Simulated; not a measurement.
# Alloy of GaAs and GaN (8 of 32 As sites exchanged), 64 atoms

How does this alloy cell relax, and what gap do PBEsol and r²SCAN give?

All numbers are computed with an electronic-structure code (PAW, plane waves).

### 1 The system as built

64 atoms (32 Ga, 8 N, 24 As); a = 10.739 Å, b = 10.739 Å, c = 10.739 Å, α = 90.00°, β = 90.00°, γ = 90.00°. All atoms were shaken off their sites by about 0.02 Å along each axis.

Steps to follow: (2) PBEsol cell relaxation at the single k point (¼, ¼, ¼), on 1 × NVIDIA H100 80GB HBM3 with 4 threads of AMD EPYC 7R13; (3) r²SCAN single point at the single k point (¼, ¼, ¼), on 1 × NVIDIA H100 80GB HBM3 with 4 threads of AMD EPYC 7R13.

### 2 Relaxing cell and atoms with PBEsol

Contents of in.yaml:

```yaml
crystal:
  lattice:
    - [10.739060, 0.000000, 0.000000]
    - [0.000000, 10.739060, 0.000000]
    - [0.000000, 0.000000, 10.739060]
  atoms:
    - { symbol: Ga, position: [0.997701, 0.999802, 0.996868] }
    - { symbol: Ga, position: [0.001200, 0.998386, 0.502976] }
    - { symbol: Ga, position: [0.999183, 0.500469, 0.003450] }
    - { symbol: Ga, position: [0.999856, 0.499670, 0.497143] }
    - { symbol: Ga, position: [0.503652, 0.999505, 0.998659] }
    - { symbol: Ga, position: [0.501847, 0.001666, 0.503251] }
    - { symbol: Ga, position: [0.499556, 0.499496, 0.998693] }
    - { symbol: Ga, position: [0.499077, 0.501342, 0.497251] }
    - { symbol: Ga, position: [0.248793, 0.252255, 0.001001] }
    - { symbol: Ga, position: [0.250139, 0.250072, 0.501290] }
    - { symbol: Ga, position: [0.251719, 0.751308, 0.000888] }
    - { symbol: Ga, position: [0.248263, 0.750016, 0.503451] }
    - { symbol: Ga, position: [0.752016, 0.252710, 0.000272] }
    - { symbol: Ga, position: [0.749561, 0.254316, 0.501652] }
    - { symbol: Ga, position: [0.747061, 0.747690, 0.003433] }
    - { symbol: Ga, position: [0.749871, 0.749713, 0.500553] }
    - { symbol: Ga, position: [0.250569, 0.998716, 0.249581] }
    - { symbol: Ga, position: [0.250959, 0.000303, 0.752521] }
    - { symbol: Ga, position: [0.251358, 0.499425, 0.249692] }
    - { symbol: Ga, position: [0.247493, 0.500192, 0.752489] }
    - { symbol: Ga, position: [0.748139, 0.997228, 0.250065] }
    - { symbol: Ga, position: [0.749375, 0.003082, 0.747375] }
    - { symbol: Ga, position: [0.750574, 0.499230, 0.250532] }
    - { symbol: Ga, position: [0.746702, 0.499540, 0.748312] }
    - { symbol: Ga, position: [0.998689, 0.252399, 0.250304] }
    - { symbol: Ga, position: [0.002063, 0.252723, 0.751488] }
    - { symbol: Ga, position: [0.999865, 0.749785, 0.251684] }
    - { symbol: Ga, position: [0.000956, 0.750576, 0.748154] }
    - { symbol: Ga, position: [0.500802, 0.251241, 0.247339] }
    - { symbol: Ga, position: [0.499508, 0.250819, 0.748673] }
    - { symbol: Ga, position: [0.500384, 0.749600, 0.250952] }
    - { symbol: Ga, position: [0.500727, 0.745838, 0.752144] }
    - { symbol: N, position: [0.124669, 0.127040, 0.125034] }
    - { symbol: N, position: [0.623326, 0.123889, 0.123169] }
    - { symbol: N, position: [0.375985, 0.874388, 0.125052] }
    - { symbol: N, position: [0.873501, 0.876824, 0.125601] }
    - { symbol: N, position: [0.374567, 0.123096, 0.877023] }
    - { symbol: N, position: [0.874428, 0.123450, 0.877408] }
    - { symbol: N, position: [0.127226, 0.374099, 0.873542] }
    - { symbol: N, position: [0.623590, 0.873253, 0.873742] }
    - { symbol: As, position: [0.126031, 0.123204, 0.624382] }
    - { symbol: As, position: [0.124072, 0.626956, 0.124640] }
    - { symbol: As, position: [0.123786, 0.627968, 0.625428] }
    - { symbol: As, position: [0.624105, 0.124870, 0.626926] }
    - { symbol: As, position: [0.627313, 0.625906, 0.124206] }
    - { symbol: As, position: [0.625420, 0.626999, 0.625539] }
    - { symbol: As, position: [0.373426, 0.377355, 0.125327] }
    - { symbol: As, position: [0.374959, 0.373070, 0.624578] }
    - { symbol: As, position: [0.375434, 0.875090, 0.628132] }
    - { symbol: As, position: [0.873892, 0.373731, 0.124734] }
    - { symbol: As, position: [0.874518, 0.373909, 0.627494] }
    - { symbol: As, position: [0.875873, 0.870618, 0.626880] }
    - { symbol: As, position: [0.373806, 0.125043, 0.371743] }
    - { symbol: As, position: [0.377663, 0.623070, 0.375471] }
    - { symbol: As, position: [0.378272, 0.623215, 0.875650] }
    - { symbol: As, position: [0.873595, 0.125052, 0.377174] }
    - { symbol: As, position: [0.874692, 0.625744, 0.376358] }
    - { symbol: As, position: [0.877861, 0.625009, 0.874736] }
    - { symbol: As, position: [0.124044, 0.374466, 0.376528] }
    - { symbol: As, position: [0.127056, 0.876805, 0.373711] }
    - { symbol: As, position: [0.122643, 0.875308, 0.877095] }
    - { symbol: As, position: [0.624072, 0.373845, 0.375230] }
    - { symbol: As, position: [0.624265, 0.375104, 0.874958] }
    - { symbol: As, position: [0.626649, 0.879706, 0.371311] }
  symmetry: { detect: false }
kpoints:
  mp_grid: { grid: [1, 1, 1], shift: [0.25, 0.25, 0.25] }
hamiltonian:
  xc: pbesol
scf:
  occupations: { method: fermi_dirac, width: 0.01 }
relax:
  f_tol: 0.03
  max_steps: 80
  escape_saddle: false
  adjacent_minimum: "off"
  cell: { fix: [shape] }
output:
  forces: true
  eigenvalues: true
  populations: true
```

The run is started by

```sh
$ dft run in.yaml --threads 4 --pin off --max-ram 38950MiB --runs-dir r --events-out ev --progress --plain --backend cuda --devices 0, --max-vram 37GiB
```

Output:

```text
Pseudopotentials: kind: paw
Functional definition: PBEsol
  exchange = pbesol_x
  correlation = pbesol_c
Crystal: 64 atoms, lattice volume = 1238.508 Å³
Basis set: ecut = 420 eV, 24207 PW (Γ), exchange–correlation on 144×144×144 points (8 copies of the dense FFT grid, shifted against one another)
Bands: 490, of which v1, the nominal top of the filled ones, is band 408 counted from 1 (407 counted from 0)
Symmetry: 1 space group operations
k-points: 1
Non-local potential: Ga, projectors of the file, l = 0: 2, l = 1: 2, l = 2: 3, l = 3: 1
Non-local potential: N, projectors of the file, l = 0: 2, l = 1: 2, l = 2: 1
Non-local potential: As, projectors of the file, l = 0: 2, l = 1: 2, l = 2: 3, l = 3: 1
PAW form: soft (Blöchl's): semilocal exchange-correlation on the pseudo side does not see the compensation charge
PAW frozen core: Ga, regenerated for the run's functional, and the local potential with it (the file was generated under x = pbe(κ = 0.804, μ = 0.2195149727645171), c = pbe(β = 0.06672455060314922))
PAW frozen core: N, regenerated for the run's functional, and the local potential with it (the file was generated under x = pbe(κ = 0.804, μ = 0.2195149727645171), c = pbe(β = 0.06672455060314922))
PAW frozen core: As, regenerated for the run's functional, and the local potential with it (the file was generated under x = pbe(κ = 0.804, μ = 0.2195149727645171), c = pbe(β = 0.06672455060314922))
PAW one-centre angular grid: Ga, 590 points (default); XC on 64 Gauss nodes
PAW one-centre angular grid: N, 110 points (default); XC on 64 Gauss nodes
PAW one-centre angular grid: As, 590 points (default); XC on 64 Gauss nodes
Initial density: superposition of atomic densities (neutral atoms: chi_scale 0, normalization atom), corrected by the library's trained network
Initial wavefunctions: pseudopotential atomic-orbital guess
Functional: x = pbesol(κ = 0.804, μ = 0.12345679012345678), c = pbesol(β = 0.046)
SCF iter   1: F=—  HF=-238320.977952 eV  |F-HF|=—  |Δ(HF+E_count)|=         —  Δρ=8.51e-3  dr2=1.13e0  ethr=1.77e-3  ⟨swp⟩=6.0  Hψ=1936  notcnv=0  defer=4
preconditioner: auto → Resta (q_TF=auto, 2.545 Å⁻¹)  ε∞=4.0  [insulator: Δε(μ)=1.375 eV  Ē_g=14.662 eV  σ=0.010 eV  W_gap=1.00  n_scr=340 (ndim 8)  ℏωp=25.3 eV  f_vac=0.058  D(μ)=0.00/eV (n_scr^D=0)  ε∞_Penn≈4.0]
SCF iter   2: F=—  HF=-238320.820584 eV  |F-HF|=—  |Δ(HF+E_count)|=   1.57e-1  Δρ=4.72e-3  dr2=3.87e-1  ethr=1.39e-4  ⟨swp⟩=2.0  Hψ=697  notcnv=0  defer=76
SCF iter   3: F=—  HF=-238320.770101 eV  |F-HF|=—  |Δ(HF+E_count)|=   5.05e-2  Δρ=1.73e-3  dr2=3.68e-2  ethr=4.75e-5  ⟨swp⟩=2.0  Hψ=544  notcnv=0  defer=76
SCF iter   4: F=—  HF=-238320.767903 eV  |F-HF|=—  |Δ(HF+E_count)|=   2.20e-3  Δρ=5.10e-4  dr2=4.24e-3  ethr=4.51e-6  ⟨swp⟩=2.0  Hψ=548  notcnv=0  defer=76
SCF iter   5: F=—  HF=-238320.764862 eV  |F-HF|=—  |Δ(HF+E_count)|=   3.04e-3  Δρ=2.60e-4  dr2=1.02e-3  ethr=5.20e-7  ⟨swp⟩=2.0  Hψ=708  notcnv=0  defer=76
SCF iter   6: F=—  HF=-238320.766582 eV  |F-HF|=—  |Δ(HF+E_count)|=   1.72e-3  Δρ=1.70e-4  dr2=4.72e-4  ethr=1.25e-7  ⟨swp⟩=2.0  Hψ=539  notcnv=0  defer=76
SCF iter   7: F=—  HF=-238320.765045 eV  |F-HF|=—  |Δ(HF+E_count)|=   1.54e-3  Δρ=4.26e-5  dr2=2.58e-5  ethr=5.78e-8  ⟨swp⟩=2.0  Hψ=547  notcnv=0  defer=76
SCF iter   8: F=—  HF=-238320.767944 eV  |F-HF|=—  |Δ(HF+E_count)|=   2.90e-3  Δρ=1.75e-5  dr2=3.45e-6  ethr=3.16e-9  ⟨swp⟩=2.0  Hψ=778  notcnv=0  defer=76
SCF iter   9: F=—  HF=-238320.767947 eV  |F-HF|=—  |Δ(HF+E_count)|=   3.55e-6  Δρ=1.35e-5  dr2=3.15e-6  ethr=4.23e-10  ⟨swp⟩=2.0  Hψ=822  notcnv=0  defer=76
SCF iter  10: F=—  HF=-238320.767947 eV  |F-HF|=—  |Δ(HF+E_count)|=   1.65e-7  Δρ=4.31e-6  dr2=2.29e-7  ethr=3.86e-10  ⟨swp⟩=2.0  Hψ=539  notcnv=0  defer=76
SCF iter  11: F=-238320.767947 eV  HF=-238320.767947 eV  |F-HF|=1.74e-8  |Δ(HF+E_count)|=   1.03e-7  Δρ=1.38e-6  dr2=1.99e-8  ethr=1.23e-11  ⟨swp⟩=9.0  Hψ=2287  notcnv=0
SCF 1 converged in 11 iterations: F = -238320.767947 eV  dr2 = 1.99e-8
relax step   1: F+E_penalty+E_count = -238320.76794711 eV  Δ(F+E_penalty+E_count) = +0.000e0 eV  max|allowed force component| = 4.053e0 eV/Å  Δτ_max = 0.0000 Å  P = +4.239 GPa  Ω = 1238.508 Å³  fix = [alpha, beta, gamma, b/a, c/a]  reactions: b/a -0.043, c/a -0.151 GPa; alpha +1.126, beta +0.825, gamma +0.721 GPa/rad  (11 SCF iters, dr2 threshold 1.00e-7 eV, accepted)
[... from here on, the SCF cycles and remarks between the steps are left out ...]
relax step   2: F+E_penalty+E_count = -238329.55582170 eV  Δ(F+E_penalty+E_count) = -8.788e0 eV  max|allowed force component| = 2.205e0 eV/Å  Δτ_max = 0.1946 Å  P = +0.828 GPa  Ω = 1253.011 Å³  energy of the carried Pulay correction = -8.671e-3 eV  fix = [alpha, beta, gamma, b/a, c/a]  reactions: b/a +0.046, c/a -0.001 GPa; alpha +0.984, beta +0.778, gamma +0.732 GPa/rad  (9 SCF iters, dr2 thresho [...]
relax step   3: F+E_penalty+E_count = -238334.50109950 eV  Δ(F+E_penalty+E_count) = -4.945e0 eV  max|allowed force component| = 8.516e-1 eV/Å  Δτ_max = 0.1960 Å  P = +0.224 GPa  Ω = 1241.501 Å³  energy of the carried Pulay correction = -1.798e-3 eV  fix = [alpha, beta, gamma, b/a, c/a]  reactions: b/a +0.121, c/a -0.013 GPa; alpha +0.861, beta +0.797, gamma +0.762 GPa/rad  (9 SCF iters, dr2 thresh [...]
relax step   4: F+E_penalty+E_count = -238336.13199186 eV  Δ(F+E_penalty+E_count) = -1.631e0 eV  max|allowed force component| = 5.356e-1 eV/Å  Δτ_max = 0.2000 Å  P = +0.159 GPa  Ω = 1232.735 Å³  energy of the carried Pulay correction = +3.480e-3 eV  fix = [alpha, beta, gamma, b/a, c/a]  reactions: b/a +0.152, c/a -0.155 GPa; alpha +0.838, beta +0.840, gamma +0.846 GPa/rad  (8 SCF iters, dr2 thresh [...]
relax step   5: F+E_penalty+E_count = -238336.37736898 eV  Δ(F+E_penalty+E_count) = -2.454e-1 eV  max|allowed force component| = 7.951e-2 eV/Å  Δτ_max = 0.1084 Å  P = +0.012 GPa  Ω = 1232.628 Å³  energy of the carried Pulay correction = +3.544e-3 eV  fix = [alpha, beta, gamma, b/a, c/a]  reactions: b/a +0.211, c/a -0.205 GPa; alpha +0.893, beta +0.793, gamma +0.843 GPa/rad  (7 SCF iters, dr2 thres [...]
relax step   6: F+E_penalty+E_count = -238336.38723033 eV  Δ(F+E_penalty+E_count) = -9.861e-3 eV  max|allowed force component| = 3.672e-2 eV/Å  Δτ_max = 0.0262 Å  P = +0.023 GPa  Ω = 1232.339 Å³  energy of the carried Pulay correction = +3.719e-3 eV  fix = [alpha, beta, gamma, b/a, c/a]  reactions: b/a +0.216, c/a -0.210 GPa; alpha +0.886, beta +0.801, gamma +0.859 GPa/rad  (7 SCF iters, dr2 thres [...]
relax step   7: F+E_penalty+E_count = -238336.38865714 eV  Δ(F+E_penalty+E_count) = -1.427e-3 eV  max|allowed force component| = 9.690e-3 eV/Å  Δτ_max = 0.0061 Å  P = -0.000 GPa  Ω = 1232.586 Å³  energy of the carried Pulay correction = +3.570e-3 eV  fix = [alpha, beta, gamma, b/a, c/a]  reactions: b/a +0.217, c/a -0.209 GPa; alpha +0.890, beta +0.800, gamma +0.860 GPa/rad  (6 SCF iters, dr2 thres [...]
relax step   8: F+E_penalty+E_count = -238336.38442725 eV  Δ(F+E_penalty+E_count) = +4.230e-3 eV  max|allowed force component| = 9.698e-3 eV/Å  Δτ_max = 0.0000 Å  P = +0.001 GPa  Ω = 1232.586 Å³  fix = [alpha, beta, gamma, b/a, c/a]  reactions: b/a +0.218, c/a -0.208 GPa; alpha +0.889, beta +0.799, gamma +0.859 GPa/rad  stress off target by 1.45e-3 GPa on what of the cell is left free  SCF on the [...]
SCF converged after 5 iterations
Free energy (F): -238336.384427 eV
Harris-Foulkes:  -238336.384427 eV  (|F-HF|=2.33e-10)
Internal energy: -238336.384427 eV  (E = F + TS)
E sigma→0 (E₀):  -238336.384427 eV
Fermi energy:    9.209169 eV
--- Per-component energies (eV) ---
  E_band       = -7407.562713
  E_kinetic    = 7220.948229
  E_local      = -107546.126884  (includes V_loc(G=0)·N_el)
  E_nonlocal   = -2016.196824
  E_hartree    = 53560.228159
  E_xc         = -4553.575716
  E_vxc        = -4366.538282  (∫ρ·V_xc dr)
  E_paw        = -106425.429963  (= ΣΔE_a)
  E_vpaw       = -7820.107251  (= ΣTr[D̂ρ^β])
  E_aug_tail   = -0.003132  (compensation charges beyond the density's cutoff)
  E_ewald      = -78627.262666
  E_core_change = 51.034369  (= ΣΔE_core)
  E_smearing   = -0.000000  (= −TS)
  E_closure    = 0.000000  (closes the sum)
  Σ components = -238336.384427   (vs F -238336.384427, Δ=0.00e0)
--- Forces (eV/Å), atoms counted from 1 ---
  atom   1  Ga    -0.00235818    -0.00169651     0.00072356
  atom   2  Ga     0.00147420     0.00183094     0.00147939
  atom   3  Ga     0.00235165     0.00635467    -0.00047391
  atom   4  Ga     0.00013351    -0.00449527    -0.00269467
  atom   5  Ga     0.00536370     0.00227557     0.00007617
  atom   6  Ga     0.00320557     0.00092946    -0.00165060
  atom   7  Ga     0.00352416    -0.00120500     0.00028899
  atom   8  Ga     0.00108761     0.00281497    -0.00125071
  atom   9  Ga     0.00315654    -0.00462045    -0.00054154
  atom  10  Ga     0.00276426    -0.00361476     0.00062770
  atom  11  Ga    -0.00367268    -0.00130421     0.00128351
  atom  12  Ga     0.00323534     0.00191819     0.00361298
  atom  13  Ga    -0.00717927     0.00234500     0.00506532
  atom  14  Ga    -0.00190372     0.00040160     0.00327615
  atom  15  Ga    -0.00729805     0.00207798    -0.00095331
  atom  16  Ga     0.00074048    -0.00063664     0.00189223
  atom  17  Ga    -0.00036030     0.00257630     0.00252336
  atom  18  Ga    -0.00405821    -0.00129959     0.00252603
  atom  19  Ga     0.00367862    -0.00124086    -0.00349314
  atom  20  Ga     0.00048575    -0.00174131     0.00010143
  atom  21  Ga    -0.00395292     0.00167244     0.00317554
  atom  22  Ga    -0.00834473    -0.00542136    -0.00349669
  atom  23  Ga    -0.00195851     0.00053059     0.00325349
  atom  24  Ga     0.00266802     0.00097613    -0.00129696
  atom  25  Ga    -0.00881533     0.00015790    -0.00034374
  atom  26  Ga    -0.00969780    -0.00780384     0.00473308
  atom  27  Ga    -0.00523153     0.00191305    -0.00316228
  atom  28  Ga    -0.00095059     0.00162085     0.00412351
  atom  29  Ga     0.00277343     0.00236807    -0.00013520
  atom  30  Ga    -0.00337153     0.00120586     0.00252958
  atom  31  Ga    -0.00177364     0.00046467    -0.00140470
  atom  32  Ga     0.00237612    -0.00270308    -0.00652948
  atom  33  N      0.00382157     0.00139527    -0.00112614
  atom  34  N      0.00372262     0.00369490     0.00353355
  atom  35  N      0.00283497    -0.00360194     0.00002425
  atom  36  N      0.00399970     0.00169120     0.00062068
  atom  37  N     -0.00091905     0.00617394    -0.00262890
  atom  38  N      0.00965772     0.00377287    -0.00615669
  atom  39  N      0.00373082     0.00186866     0.00169436
  atom  40  N      0.00667306    -0.00231034    -0.00130634
  atom  41  As     0.00104838    -0.00519825    -0.00125012
  atom  42  As     0.00254856    -0.00006537     0.00092265
  atom  43  As    -0.00142586     0.00451697    -0.00027861
  atom  44  As     0.00472539    -0.00407432     0.00099401
  atom  45  As    -0.00051092     0.00078782    -0.00516310
  atom  46  As    -0.00233062     0.00010270     0.00299351
  atom  47  As     0.00636625     0.00288652     0.00086255
  atom  48  As    -0.00279952     0.00197873     0.00153693
  atom  49  As    -0.00278992    -0.00390008     0.00029550
  atom  50  As     0.00131220    -0.00516790     0.00169492
  atom  51  As    -0.00502117     0.00135984    -0.00327227
  atom  52  As    -0.00205334     0.00235075    -0.00130686
  atom  53  As     0.00058793    -0.00290270     0.00062852
  atom  54  As     0.00060264    -0.00113484    -0.00001154
  atom  55  As     0.00020014     0.00128885    -0.00764006
  atom  56  As     0.00069359     0.00168351    -0.00111254
  atom  57  As    -0.00466762    -0.00109375    -0.00158910
  atom  58  As    -0.00169734    -0.00254896    -0.00045031
  atom  59  As    -0.00036761     0.00220213     0.00380459
  atom  60  As     0.00249302    -0.00068333     0.00258953
  atom  61  As     0.00463931    -0.00074461    -0.00368347
  atom  62  As    -0.00018672     0.00128545    -0.00175292
  atom  63  As    -0.00313264    -0.00451449     0.00292164
  atom  64  As     0.00015221     0.00224892    -0.00025475
  max |Σ_I F_I| component: 1.42e-6 eV/Å
--- Stress (GPa, compression-positive) ---
       -0.007831      -0.859434      -0.799259
       -0.859434       0.218968      -0.888874
       -0.799259      -0.888874      -0.206785
  P = ⅓ Tr σ = 0.0015 GPa (0.015 kbar)
--- Band table (eV) ---
  k-point 0: bands = [... 396 lower levels ..., "7.5985", "7.6740", "7.7252", "7.7782", "7.8836", "8.0030", "8.0402", "8.2100", "8.4477", "8.4999", "8.7165", "8.8821", "9.5362", "9.6933", "10.0376", "10.2218", "10.3013", "10.3858", "10.5162", "10.5548", "10.8081", "10.8535", "10.9364", "11.0129", ... 70 higher levels ...]
--- Relaxed structure (7 steps of the walk, 7 accepted, 1 SCFs on fresh bases) ---
  F+E_penalty+E_count = -238336.38442725 eV   max|allowed force component| = 9.698e-3 eV/Å   (the final SCF, on the basis selected at the relaxed cell)
  cell:  # Å, volume = 1232.5857 Å³
    - [10.721915311709232, 1.7191045457964058e-111, 5.451509403905538e-113]
    - [1.7191045457964058e-111, 10.721915311709232, 5.197639414874485e-112]
    - [5.451509403905538e-113, 5.197639414874485e-112, 10.721915311709232]
  atoms:
    - { symbol: Ga, position: [0.9834490635896238, 1.0142184116812776, 1.009959773357567] }
    - { symbol: Ga, position: [0.0028299096985846275, 0.9995084641573637, 0.5000004694600677] }
[... 62 atoms left out; the next input holds them all, rounded ...]
--- Löwdin populations: 64 sites ---
  site symbol       q [e]
     0     Ga     12.4581
     1     Ga     12.9571
     2     Ga     12.7736
     3     Ga     12.9519
     4     Ga     12.2984
     5     Ga     12.9722
     6     Ga     12.9796
     7     Ga     12.9449
     8     Ga     12.4589
     9     Ga     12.9729
    10     Ga     12.8030
    11     Ga     12.9475
    12     Ga     12.6265
    13     Ga     12.9579
    14     Ga     12.6115
    15     Ga     12.9645
    16     Ga     12.6069
    17     Ga     12.7994
    18     Ga     12.9848
    19     Ga     12.7443
    20     Ga     12.6204
    21     Ga     12.6159
    22     Ga     12.9662
    23     Ga     12.9752
    24     Ga     12.7940
    25     Ga     12.5997
    26     Ga     12.7543
    27     Ga     12.9778
    28     Ga     12.7675
    29     Ga     12.7887
    30     Ga     12.7781
    31     Ga     12.7591
    32      N      5.6359
    33      N      5.6391
    34      N      5.6360
    35      N      5.6413
    36      N      5.6369
    37      N      5.6380
    38      N      5.6377
    39      N      5.6324
    40     As     15.0260
    41     As     15.0149
    42     As     14.9920
    43     As     15.0240
    44     As     15.0197
    45     As     14.9925
    46     As     15.0290
    47     As     14.9976
    48     As     15.0070
    49     As     15.0281
    50     As     15.0101
    51     As     15.0092
    52     As     15.0285
    53     As     14.9995
    54     As     15.0475
    55     As     15.0341
    56     As     14.9968
    57     As     15.0428
    58     As     14.9982
    59     As     15.0258
    60     As     15.0367
    61     As     14.9947
    62     As     15.0232
    63     As     15.0172
  spilling = 0.001589 (of n_electrons = 816.000000)
```

Wall time 18 s (1 × NVIDIA H100 80GB HBM3 with 4 threads of AMD EPYC 7R13, shared host); peak host memory 1.5 GiB.

The walk (solves on a freshly chosen basis count as rows, and their energies jump a little):

```csv
accepted step,energy change (eV),largest force component (eV/Å),SCF cycles,pressure (GPa)
1,0.000,4.053,11,4.24
2,-8.788,2.205,9,0.83
3,-13.733,0.852,9,0.22
4,-15.364,0.536,8,0.16
5,-15.609,0.080,7,0.01
6,-15.619,0.037,7,0.02
7,-15.621,0.010,6,0.00
8,-15.616,0.010,5,0.00
```

Largest shifts, less the median shift:

```csv
atom,shift (Å),dx,dy,dz
Ga27,0.597,-0.307,0.309,-0.408
Ga32,0.565,0.291,0.365,0.319
Ga30,0.540,-0.260,-0.293,0.371
Ga31,0.538,-0.282,0.362,-0.281
Ga25,0.534,0.307,-0.330,-0.287
Ga20,0.530,-0.247,-0.374,0.283
Ga26,0.512,-0.102,-0.176,0.469
Ga17,0.505,-0.029,0.040,-0.503
```

|  | before | after | change |
| --- | --- | --- | --- |
| a (Å) | 10.739 | 10.722 | -0.16 % |
| b (Å) | 10.739 | 10.722 | -0.16 % |
| c (Å) | 10.739 | 10.722 | -0.16 % |
| volume (Å³/atom) | 19.352 | 19.259 | -0.48 % |

Bond lengths by pair after relaxation (within a distance cut, which drops stretched bonds):

```csv
pair,count,mean (Å),spread (Å),least,most
As–Ga,96,2.426,0.041,2.352,2.604
Ga–N,32,2.059,0.039,1.993,2.143
```

At the single k point (¼, ¼, ¼) the filled levels end at 8.882 eV and the empty ones begin at 9.536 eV, a spacing of 0.65 eV.

[end of part 1 of 2]
